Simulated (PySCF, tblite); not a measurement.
# CBr₂F₂: changes of charge, electronic excitations

Aim: compute the changes of charge, electronic excitations of CBr₂F₂ (`FC(F)(Br)Br`).

Computed with tblite 0.8.0 and PySCF 2.14.0 and routines of our own; the level stands in each step. Atoms count from 0.

### Step 1. The system as given

5 atoms, charge 0, multiplicity 1; geometry from: start built from the parent or by distance geometry.

### Step 2. Optimising the geometry with GFN2-xTB

The job: settings as JSON, then the geometry in Å.

```
{"job": {"kind": "relax", "xc": "GFN2-xTB", "basis": "xTB"}, "charge": 0, "multiplicity": 1}
F     -0.043400    -0.981600    -1.085700
C     -0.004400    -0.140200    -0.010400
F     -0.071600    -0.876200     1.184700
Br    -1.491700     1.098500    -0.093000
Br     1.628300     0.905300    -0.030000
```

The run is started by

```bash
> OMP_NUM_THREADS=1 python redox_run.py task.json out
```

This one command runs all jobs of the session in turn.

The log of the run:

```text
step      E/eV     max force
  0    -537.17433    2.409
  1    -537.29298    1.311
  2    -537.32653    0.904
  3    -537.33587    0.427
  4    -537.34354    0.179
  5    -537.34604    0.143
  6    -537.34730    0.107
  7    -537.34894    0.128
  8    -537.34989    0.098
  9    -537.35034    0.060
 10    -537.35054    0.048
 11    -537.35069    0.029
 12    -537.35074    0.016
 13    -537.35075    0.004
```

The steps of the relaxation:

| step | energy from step 0 (eV) | largest force (eV/Å) |
| --- | --- | --- |
| 0 | 0.0000 | 2.4092 |
| 1 | -0.1186 | 1.3105 |
| 2 | -0.1522 | 0.9041 |
| 3 | -0.1615 | 0.4271 |
| 4 | -0.1692 | 0.1795 |
| 5 | -0.1717 | 0.1426 |
| 6 | -0.1730 | 0.1070 |
| 7 | -0.1746 | 0.1284 |
| 8 | -0.1756 | 0.0980 |
| 9 | -0.1760 | 0.0600 |
| 10 | -0.1762 | 0.0484 |
| 11 | -0.1764 | 0.0289 |
| 12 | -0.1764 | 0.0163 |
| 13 | -0.1764 | 0.0037 |

Close pairs (by a distance rule), those that changed most:

```csv
bond,before (Å),after (Å),change (Å)
C1–F2,1.405,1.322,-0.083
F0–C1,1.366,1.322,-0.044
C1–Br3,1.937,1.946,+0.009
C1–Br4,1.939,1.946,+0.008
```

The final coordinates are the input of the step that follows.

### Step 3. Infrared spectrum with GFN2-xTB

The job: settings as JSON, then the geometry in Å.

```
{"job": {"kind": "ir", "xc": "GFN2-xTB", "basis": "xTB"}, "charge": 0, "multiplicity": 1}
F     -0.037462    -0.957444    -1.029224
C     -0.004810    -0.128152    -0.000314
F     -0.070687    -0.842888     1.109834
Br    -1.537999     1.067918    -0.087174
Br     1.668203     0.866270    -0.027494
```

The log of the run:

```text
mode    cm-1     km/mol
  1     139.5      2.71
  2     250.8      0.00
  3     271.4     52.07
  4     296.7     10.55
  5     321.3      7.38
  6     548.3     14.06
  7     653.4     96.96
  8    1040.5    244.84
  9    1098.7    236.01
ZPE 27.637  H(298)-E 44.912  G(298)-E -54.055 kJ/mol  S 331.94 J/(mol K)
```

The strongest bands and the atoms that carry them (share of the mass-weighted mode):

```
cm⁻¹  km/mol                                 atoms
 140     2.7                    Br3 42 %, Br4 42 %
 271    52.1  F2 29 %, F0 29 %, Br4 20 %, Br3 20 %
 297    10.6  F0 28 %, F2 28 %, Br3 19 %, Br4 19 %
 321     7.4             F2 36 %, F0 36 %, C1 21 %
 548    14.1             F0 36 %, F2 36 %, C1 25 %
 653    97.0                               C1 90 %
1040   244.8             C1 59 %, F2 21 %, F0 20 %
1099   236.0             C1 69 %, F0 15 %, F2 15 %
```

### Step 4. Geometry optimisation at PBE0-D3(BJ)/ma-def2-SVP

The job: settings as JSON, then the geometry in Å.

```
{"job": {"xc": "PBE0", "basis": "ma-def2-SVP", "d3": "d3bj", "grid": 1, "kind": "geom"}, "charge": 0, "multiplicity": 1}
F     -0.037462    -0.957444    -1.029224
C     -0.004810    -0.128152    -0.000314
F     -0.070687    -0.842888     1.109834
Br    -1.537999     1.067918    -0.087174
Br     1.668203     0.866270    -0.027494
```

The log of the run:

```text
step   0  E = -5384.47319024  max force = 0.004442
step   1  E = -5384.47329146  max force = 0.002721
step   2  E = -5384.47330747  max force = 0.000801
step   3  E = -5384.47331093  max force = 0.000130
optimisation converged
```

It took 26 s on 1 thread of Arm Neoverse V1, shared host.

Along the way:

```
step  energy from step 0 (eV)  largest force component (eV/Å)
   0                   0.0000                          0.2284
   1                  -0.0028                          0.1399
   2                  -0.0032                          0.0412
   3                  -0.0033                          0.0067
```

Close pairs (by a distance rule), those that changed most:

| bond | before (Å) | after (Å) | change (Å) |
| --- | --- | --- | --- |
| C1–Br3 | 1.946 | 1.934 | -0.013 |
| C1–Br4 | 1.946 | 1.934 | -0.013 |
| F0–C1 | 1.322 | 1.324 | +0.002 |
| C1–F2 | 1.322 | 1.324 | +0.002 |

The next job starts from the end point, and lists it.

```
                         at the end point                value
  point group (found at 0.08 Å tolerance)                  C2v
rotational constants (GHz, main isotopes)  3.246, 1.128, 0.979
                        dipole moment (D)                 0.65
```

### Step 5. Harmonic vibrations (CBr₂F₂): PBE0-D3(BJ)/ma-def2-SVP

The job: settings as JSON, then the geometry in Å.

```
{"job": {"xc": "PBE0", "basis": "ma-def2-SVP", "d3": "d3bj", "grid": 2, "kind": "hessian"}, "charge": 0, "multiplicity": 1}
F     -0.037498    -0.953774    -1.029566
C     -0.004952    -0.121607    -0.000168
F     -0.076924    -0.836764     1.111909
Br    -1.528600     1.065193    -0.092550
Br     1.665219     0.852656    -0.023997
```

The log of the run:

```text
coarse grid: 30448 points
cycle   1  E = -5384.3379501435  dE = -1.348e+00  |g| = 8.006e-01  |ddm| = 2.672e+00
cycle   2  E = -5384.0700273263  dE =  2.679e-01  |g| = 1.429e+00  |ddm| = 1.868e+00
cycle   3  E = -5384.4724409846  dE = -4.024e-01  |g| = 7.546e-02  |ddm| = 1.258e+00
cycle   4  E = -5384.4728496126  dE = -4.086e-04  |g| = 4.594e-02  |ddm| = 1.168e-01
cycle   5  E = -5384.4732866659  dE = -4.371e-04  |g| = 1.181e-02  |ddm| = 5.792e-02
cycle   6  E = -5384.4733108120  dE = -2.415e-05  |g| = 7.929e-04  |ddm| = 9.983e-03
cycle   7  E = -5384.4733109222  dE = -1.102e-07  |g| = 2.045e-04  |ddm| = 1.670e-03
final grid: 60568 points
cycle   8  E = -5384.4732945612  dE = -1.145e-08  |g| = 2.640e-04  |ddm| = 1.661e-03
cycle   9  E = -5384.4732945348  dE =  2.635e-08  |g| = 4.181e-04  |ddm| = 8.112e-04
cycle  10  E = -5384.4732945787  dE = -4.392e-08  |g| = 3.981e-05  |ddm| = 4.698e-04
cycle  11  E = -5384.4732945790  dE = -2.592e-10  |g| = 2.896e-06  |ddm| = 5.146e-05
cycle  12  E = -5384.4732945790  dE = -4.547e-12  |g| = 9.417e-07  |ddm| = 3.798e-06
converged SCF energy = -5384.4732945790

mode    cm-1
  1     167.7
  2     285.3
  3     336.0
  4     346.9
  5     375.3
  6     641.6
  7     827.4
  8    1125.6
  9    1194.9
ZPE 31.705  H(298)-E 47.861  G(298)-E -48.859 kJ/mol  S 324.40 J/(mol K)
```

Run time: 2.1 min. Hardware: 1 thread of Arm Neoverse V1, shared host; peak memory 1.7 GiB.

Zero-point energy 31.70 kJ/mol (xTB gave 27.64).

### Step 6. Single point (CBr₂F₂): wB97X-D3(BJ)/ma-def2-TZVP

Geometry: PBE0-D3(BJ)/ma-def2-SVP.

The job: settings as JSON, then the geometry in Å.

```
{"job": {"kind": "sp", "xc": "wB97X", "basis": "ma-def2-TZVP", "d3": "d3bj", "grid": 2}, "charge": 0, "multiplicity": 1}
F     -0.037498    -0.953774    -1.029566
C     -0.004952    -0.121607    -0.000168
F     -0.076924    -0.836764     1.111909
Br    -1.528600     1.065193    -0.092550
Br     1.665219     0.852656    -0.023997
```

The log of the run:

```text
coarse grid: 30448 points
cycle   1  E = -5385.8179138985  dE = -1.210e+00  |g| = 1.060e+00  |ddm| = 2.005e+00
cycle   2  E = -5385.7235729410  dE =  9.434e-02  |g| = 1.376e+00  |ddm| = 1.210e+00
cycle   3  E = -5386.0462914057  dE = -3.227e-01  |g| = 9.069e-02  |ddm| = 6.399e-01
cycle   4  E = -5386.0470631745  dE = -7.718e-04  |g| = 3.539e-02  |ddm| = 6.489e-02
cycle   5  E = -5386.0472788322  dE = -2.157e-04  |g| = 5.056e-03  |ddm| = 2.808e-02
cycle   6  E = -5386.0472952374  dE = -1.641e-05  |g| = 1.975e-03  |ddm| = 1.117e-02
cycle   7  E = -5386.0472970329  dE = -1.796e-06  |g| = 9.657e-04  |ddm| = 3.674e-03
final grid: 60568 points
cycle   8  E = -5386.0473070939  dE = -1.386e-07  |g| = 8.975e-04  |ddm| = 1.476e-03
cycle   9  E = -5386.0473071096  dE = -1.569e-08  |g| = 9.152e-04  |ddm| = 1.015e-03
cycle  10  E = -5386.0473072409  dE = -1.313e-07  |g| = 3.882e-05  |ddm| = 4.766e-04
cycle  11  E = -5386.0473072428  dE = -1.861e-09  |g| = 1.467e-05  |ddm| = 1.532e-04
converged SCF energy = -5386.0473072428
```

Run time: 15 s. Hardware: 1 thread of Arm Neoverse V1, shared host; peak memory 0.73 GiB.

The fields below are evaluated on a grid from the run's orbitals.

Frontier orbitals at wB97X/ma-def2-TZVP, with the share of their density that lies nearest to each atom:

```
orbital  energy (eV)                            lies on
   HOMO       -11.07           Br3, Br4 about 49 % each
   LUMO         0.27  Br3, Br4 about 35 % each; C1 26 %
```

ELF in a plane through or near 3 of the atoms.

Ten even steps from '0' (0.00) to '9' (0.89):
```
0000000000000000000000000000
0000000112110000122110000000
0000001355531001355531000000
0000025789973003799875200000
0000146899995105999986410000
0001267545796116985457621000
0002474255276216734624742000
0014784586356446537754874100
0025896255279889724526985200
0015899976799349976789985100
0014799986675356766899974100
0001477642123333212467641000
0000133200001221000023310000
0000000000000000000000000000
0000000000000000000000000000
0000000000000000000000000000
0000000000000000000000000000
0000000000000000000000000000
0000000000000000000000000000
0000000000000000000000000000
```
The map spans 8.4 Å across and 7.1 Å up, centred on the molecule. Atoms in the plane (x, y in Å): C1 (0.0, -0.1), Br3 (1.6, 1.0), Br4 (-1.6, 1.0).

log10 of the density (e/Å³) in the same plane.

Ten even steps from ' ' (-4.0) to '@' (4.3):
```
            ................................            
        ......::::::::::........::::::::::......        
      ....::::::::::::::::::::::::::::::::::::....      
    ....::::--------------::::--------------::::....    
  ....::::----========------------========----::::....  
  ..::::--======++++======----======++++======--::::..  
....::::--====++****++====----====++****++====--::::....
....::----==++**@@##++============++##%%**++==----::....
....::----====++****++============++****++====----::....
....::::--==============++++++++==============--::::....
....::::----==============****==============----::::....
  ....::::------------============------------::::....  
    ....::::::::::------========------::::::::::....    
      ........::::::::------------::::::::........      
          ........::::::--------::::::........          
                ......::::::::::::......                
                  ......::::::::......                  
                        ........                        
                                                        
                                                        
```
The map spans 8.4 Å across and 7.1 Å up, centred on the molecule. Atoms in the plane (x, y in Å): C1 (0.0, -0.1), Br3 (1.6, 1.0), Br4 (-1.6, 1.0).

On the surface of density 0.002 e/bohr³ the electrostatic potential runs from -0.10 V near F0 to 1.26 V near Br4.

### Step 7. Single point (CBr₂F₂+ (doublet)): wB97X-D3(BJ)/ma-def2-TZVP

Geometry: PBE0-D3(BJ)/ma-def2-SVP, that of another charge or spin state.

The job: settings as JSON, then the geometry in Å.

```
{"job": {"kind": "sp", "xc": "wB97X", "basis": "ma-def2-TZVP", "d3": "d3bj", "grid": 2}, "charge": 1, "multiplicity": 2}
F     -0.037498    -0.953774    -1.029566
C     -0.004952    -0.121607    -0.000168
F     -0.076924    -0.836764     1.111909
Br    -1.528600     1.065193    -0.092550
Br     1.665219     0.852656    -0.023997
```

The log of the run:

```text
final grid: 60568 points
cycle   1  E = -5385.6349989262  dE = -8.004e-11  |g| = 5.673e-06  |ddm| = 1.435e-05
converged SCF energy = -5385.6349989262
```

Wall time 45 s (1 thread of Arm Neoverse V1, shared host); peak memory 0.77 GiB.

### Step 8. Relaxing the molecule with GFN2-xTB

This step treats CBr₂F₂+ (doublet), labelled `FC(F)(Br)[Br+]` (the label fixes atoms and charge, not where charge and spin sit).

The job: settings as JSON, then the geometry in Å.

```
{"job": {"kind": "relax", "xc": "GFN2-xTB", "basis": "xTB"}, "charge": 1, "multiplicity": 2}
F     -0.021300    -0.959900    -1.034800
C     -0.015700    -0.113000    -0.023200
F     -0.059500    -0.844400     1.115100
Br    -1.531100     1.079800    -0.113200
Br     1.662000     0.848800    -0.012700
```

The log of the run:

```text
step      E/eV     max force
  0    -520.99593    3.125
  1    -521.13852    1.224
  2    -521.17712    0.885
  3    -521.19923    0.574
  4    -521.21264    0.206
  5    -521.21547    0.205
  6    -521.22421    0.261
  7    -521.22983    0.285
  8    -521.23563    0.263
  9    -521.24233    0.342
 10    -521.25248    0.505
 11    -521.25890    0.400
 12    -521.26299    0.122
 13    -521.26350    0.052
 14    -521.26359    0.033
 15    -521.26368    0.040
 16    -521.26374    0.032
 17    -521.26377    0.016
 18    -521.26378    0.012
 19    -521.26379    0.013
 20    -521.26379    0.011
 21    -521.26380    0.004
```

The steps of the relaxation:

| step | energy from step 0 (eV) | largest force (eV/Å) |
| --- | --- | --- |
| 0 | 0.0000 | 3.1253 |
| 1 | -0.1426 | 1.2241 |
| 2 | -0.1812 | 0.8851 |
| 3 | -0.2033 | 0.5745 |
| 4 | -0.2167 | 0.2063 |
| 5 | -0.2195 | 0.2047 |
| 6 | -0.2283 | 0.2605 |
| 7 | -0.2339 | 0.2852 |
| 8 | -0.2397 | 0.2632 |
| 9 | -0.2464 | 0.3419 |
| 10 | -0.2565 | 0.5045 |
| 11 | -0.2630 | 0.3998 |
| 12 | -0.2671 | 0.1218 |
| 13 | -0.2676 | 0.0525 |
| 14 | -0.2677 | 0.0328 |
| 15 | -0.2677 | 0.0396 |
| 16 | -0.2678 | 0.0321 |
| 17 | -0.2678 | 0.0164 |
| 18 | -0.2678 | 0.0124 |
| 19 | -0.2679 | 0.0135 |
| 20 | -0.2679 | 0.0114 |
| 21 | -0.2679 | 0.0042 |

Close pairs (by a distance rule), those that changed most:

```
  bond  before (Å)  after (Å)  change (Å)
C1–Br3       1.931      2.026      +0.095
C1–Br4       1.934      2.025      +0.092
 C1–F2       1.354      1.280      -0.074
 F0–C1       1.319      1.280      -0.040
```

The end geometry stands in the next job.

### Step 9. Harmonic vibrations with GFN2-xTB

The job: settings as JSON, then the geometry in Å.

```
{"job": {"kind": "ir", "xc": "GFN2-xTB", "basis": "xTB"}, "charge": 1, "multiplicity": 2}
F     -0.032116    -1.026826    -1.030519
C     -0.011426    -0.269008     0.000604
F     -0.085202    -0.908741     1.106542
Br    -1.395412     1.205805    -0.114486
Br     1.558646     1.010180    -0.030885
```

The log of the run:

```text
mode    cm-1     km/mol
  1     108.6      1.50
  2     201.7     46.15
  3     219.1      0.00
  4     272.0      6.43
  5     295.3      7.70
  6     494.8     10.43
  7     546.9     29.54
  8    1133.4    288.21
  9    1305.0    268.17
ZPE 27.375  H(298)-E 45.542  G(298)-E -57.137 kJ/mol  S 344.39 J/(mol K)
```

Which atoms move in the most intense modes:

| cm⁻¹ | km/mol | atoms |
| --- | --- | --- |
| 109 | 1.5 | Br3 45 %, Br4 45 % |
| 202 | 46.1 | Br3 23 %, Br4 23 %, F0 21 %, F2 20 % |
| 272 | 6.4 | F0 29 %, F2 29 %, Br4 17 %, Br3 16 % |
| 295 | 7.7 | F2 37 %, F0 37 %, C1 20 % |
| 495 | 10.4 | C1 79 %, F0 10 %, F2 10 % |
| 547 | 29.5 | F0 35 %, F2 35 %, C1 29 % |
| 1133 | 288.2 | C1 53 %, F0 24 %, F2 24 % |
| 1305 | 268.2 | C1 69 %, F2 16 %, F0 15 % |

### Step 10. Optimising the geometry at PBE0-D3(BJ)/ma-def2-SVP

This step treats CBr₂F₂+ (doublet), labelled `FC(F)(Br)[Br+]` (the label fixes atoms and charge, not where charge and spin sit).

The job: settings as JSON, then the geometry in Å.

```
{"job": {"xc": "PBE0", "basis": "ma-def2-SVP", "d3": "d3bj", "grid": 1, "kind": "geom"}, "charge": 1, "multiplicity": 2}
F     -0.032116    -1.026826    -1.030519
C     -0.011426    -0.269008     0.000604
F     -0.085202    -0.908741     1.106542
Br    -1.395412     1.205805    -0.114486
Br     1.558646     1.010180    -0.030885
```

The log of the run:

```text
step   0  E = -5384.08019095  max force = 0.017789
step   1  E = -5384.07584849  max force = 0.036010
step   2  E = -5384.08182115  max force = 0.018496
step   3  E = -5384.08265144  max force = 0.004949
step   4  E = -5384.08278905  max force = 0.001362
step   5  E = -5384.08279999  max force = 0.000505
step   6  E = -5384.08280096  max force = 0.000191
optimisation converged
```

It took 79 s on 1 thread of Arm Neoverse V1, shared host.

Relaxation path: (the energy doesn't fall at every step)

```csv
step,energy from step 0 (eV),largest force component (eV/Å)
0,0.0000,0.9147
1,0.1182,1.8517
2,-0.0444,0.9511
3,-0.0670,0.2545
4,-0.0707,0.0700
5,-0.0710,0.0260
6,-0.0710,0.0098
```

Distances of close pairs at the start and the end, largest changes first:

```
  bond  before (Å)  after (Å)  change (Å)
C1–Br3       2.026      1.964      -0.061
C1–Br4       2.025      1.964      -0.061
 C1–F2       1.280      1.286      +0.006
 F0–C1       1.280      1.285      +0.006
```

The end geometry stands in the next job.

```csv
at the end point,value
point group (found at 0.08 Å tolerance),C2v
"rotational constants (GHz, main isotopes)","2.726, 1.400, 1.100"
⟨S²⟩,0.754
```

### Step 11. Harmonic vibrations (CBr2F2+ (doublet), FC(F)(Br)[Br+]): PBE0-D3(BJ)/ma-def2-SVP

The job: settings as JSON, then the geometry in Å.

```
{"job": {"xc": "PBE0", "basis": "ma-def2-SVP", "d3": "d3bj", "grid": 2, "kind": "hessian"}, "charge": 1, "multiplicity": 2}
F     -0.913708    -0.172373    -1.112706
C     -0.249620    -0.026699    -0.021796
F     -1.002117    -0.045099     1.020721
Br     0.941344     1.534976    -0.065396
Br     1.258451    -1.278447     0.109935
```

The log of the run:

```text
coarse grid: 30448 points
cycle   1  E = -5383.9115555442  dE = -8.201e-01  |g| = 6.215e-01  |ddm| = 2.061e+00
cycle   2  E = -5383.6484618231  dE =  2.631e-01  |g| = 1.064e+00  |ddm| = 1.576e+00
cycle   3  E = -5384.0808322915  dE = -4.324e-01  |g| = 8.176e-02  |ddm| = 9.805e-01
cycle   4  E = -5384.0824964480  dE = -1.664e-03  |g| = 3.045e-02  |ddm| = 1.246e-01
cycle   5  E = -5384.0827568760  dE = -2.604e-04  |g| = 1.039e-02  |ddm| = 3.899e-02
cycle   6  E = -5384.0827941725  dE = -3.730e-05  |g| = 3.096e-03  |ddm| = 1.220e-02
cycle   7  E = -5384.0828002129  dE = -6.040e-06  |g| = 4.951e-04  |ddm| = 5.692e-03
final grid: 60568 points
cycle   8  E = -5384.0827532018  dE = -4.352e-07  |g| = 5.820e-04  |ddm| = 2.471e-03
cycle   9  E = -5384.0827530700  dE =  1.318e-07  |g| = 8.900e-04  |ddm| = 2.074e-03
cycle  10  E = -5384.0827535008  dE = -4.308e-07  |g| = 9.250e-05  |ddm| = 1.120e-03
cycle  11  E = -5384.0827535204  dE = -1.953e-08  |g| = 6.585e-05  |ddm| = 4.032e-04
cycle  12  E = -5384.0827535276  dE = -7.227e-09  |g| = 2.583e-05  |ddm| = 3.334e-04
cycle  13  E = -5384.0827535279  dE = -3.374e-10  |g| = 4.049e-06  |ddm| = 5.039e-05
cycle  14  E = -5384.0827535279  dE = -6.366e-12  |g| = 2.056e-06  |ddm| = 1.107e-05
converged SCF energy = -5384.0827535279

mode    cm-1
  1     166.3
  2     246.4
  3     288.2
  4     353.0
  5     359.7
  6     665.7
  7     666.0
  8    1211.7
  9    1371.8
ZPE 31.873  H(298)-E 48.430  G(298)-E -50.625 kJ/mol  S 332.23 J/(mol K)
```

Wall time 4.2 min (1 thread of Arm Neoverse V1, shared host); peak memory 1.9 GiB.

Zero-point energy 31.87 kJ/mol (xTB gave 27.38).

### Step 12. Single point (CBr₂F₂): wB97X-D3(BJ)/ma-def2-TZVP

Geometry: PBE0-D3(BJ)/ma-def2-SVP, that of another charge or spin state.

The job: settings as JSON, then the geometry in Å.

```
{"job": {"kind": "sp", "xc": "wB97X", "basis": "ma-def2-TZVP", "d3": "d3bj", "grid": 2}, "charge": 0, "multiplicity": 1}
F     -0.913708    -0.172373    -1.112706
C     -0.249620    -0.026699    -0.021796
F     -1.002117    -0.045099     1.020721
Br     0.941344     1.534976    -0.065396
Br     1.258451    -1.278447     0.109935
```

The log of the run:

```text
coarse grid: 30448 points
cycle   1  E = -5385.7962945518  dE = -1.066e+00  |g| = 1.042e+00  |ddm| = 2.048e+00
cycle   2  E = -5385.7111702574  dE =  8.512e-02  |g| = 1.334e+00  |ddm| = 1.262e+00
cycle   3  E = -5386.0251637218  dE = -3.140e-01  |g| = 9.055e-02  |ddm| = 6.661e-01
cycle   4  E = -5386.0259041577  dE = -7.404e-04  |g| = 3.621e-02  |ddm| = 6.529e-02
cycle   5  E = -5386.0261227090  dE = -2.186e-04  |g| = 5.005e-03  |ddm| = 3.013e-02
cycle   6  E = -5386.0261381120  dE = -1.540e-05  |g| = 1.553e-03  |ddm| = 1.158e-02
cycle   7  E = -5386.0261396548  dE = -1.543e-06  |g| = 4.411e-04  |ddm| = 4.291e-03
final grid: 60568 points
cycle   8  E = -5386.0261400293  dE = -1.080e-07  |g| = 3.556e-04  |ddm| = 1.142e-03
cycle   9  E = -5386.0261400458  dE = -1.650e-08  |g| = 3.391e-04  |ddm| = 5.022e-04
cycle  10  E = -5386.0261400629  dE = -1.703e-08  |g| = 4.522e-05  |ddm| = 1.648e-04
cycle  11  E = -5386.0261400646  dE = -1.739e-09  |g| = 2.669e-05  |ddm| = 1.233e-04
converged SCF energy = -5386.0261400646
```

It took 12 s on 1 thread of Arm Neoverse V1, shared host; peak memory 0.74 GiB.

### Step 13. Single point (CBr2F2+ (doublet), FC(F)(Br)[Br+]): wB97X-D3(BJ)/ma-def2-TZVP

Geometry: PBE0-D3(BJ)/ma-def2-SVP.

The job: settings as JSON, then the geometry in Å.

```
{"job": {"kind": "sp", "xc": "wB97X", "basis": "ma-def2-TZVP", "d3": "d3bj", "grid": 2}, "charge": 1, "multiplicity": 2}
F     -0.913708    -0.172373    -1.112706
C     -0.249620    -0.026699    -0.021796
F     -1.002117    -0.045099     1.020721
Br     0.941344     1.534976    -0.065396
Br     1.258451    -1.278447     0.109935
```

The log of the run:

```text
final grid: 60568 points
cycle   1  E = -5385.6452349191  dE = -2.474e-02  |g| = 1.605e-01  |ddm| = 4.120e-01
cycle   2  E = -5385.6475520094  dE = -2.317e-03  |g| = 1.470e-01  |ddm| = 1.940e-01
cycle   3  E = -5385.6520073747  dE = -4.455e-03  |g| = 1.537e-02  |ddm| = 6.774e-02
cycle   4  E = -5385.6520752508  dE = -6.788e-05  |g| = 5.744e-03  |ddm| = 9.618e-03
cycle   5  E = -5385.6520920128  dE = -1.676e-05  |g| = 1.620e-03  |ddm| = 5.455e-03
cycle   6  E = -5385.6520958201  dE = -3.807e-06  |g| = 8.690e-04  |ddm| = 3.280e-03
cycle   7  E = -5385.6520969212  dE = -1.101e-06  |g| = 3.760e-04  |ddm| = 1.461e-03
cycle   8  E = -5385.6520976373  dE = -7.161e-07  |g| = 1.943e-04  |ddm| = 1.700e-03
cycle   9  E = -5385.6520978507  dE = -2.135e-07  |g| = 8.503e-05  |ddm| = 1.046e-03
cycle  10  E = -5385.6520978944  dE = -4.365e-08  |g| = 4.159e-05  |ddm| = 4.620e-04
cycle  11  E = -5385.6520979063  dE = -1.194e-08  |g| = 1.233e-05  |ddm| = 3.008e-04
cycle  12  E = -5385.6520979069  dE = -5.593e-10  |g| = 7.355e-06  |ddm| = 5.549e-05
converged SCF energy = -5385.6520979069
```

Wall time 26 s (1 thread of Arm Neoverse V1, shared host); peak memory 0.77 GiB.

[end of part 1 of 3]
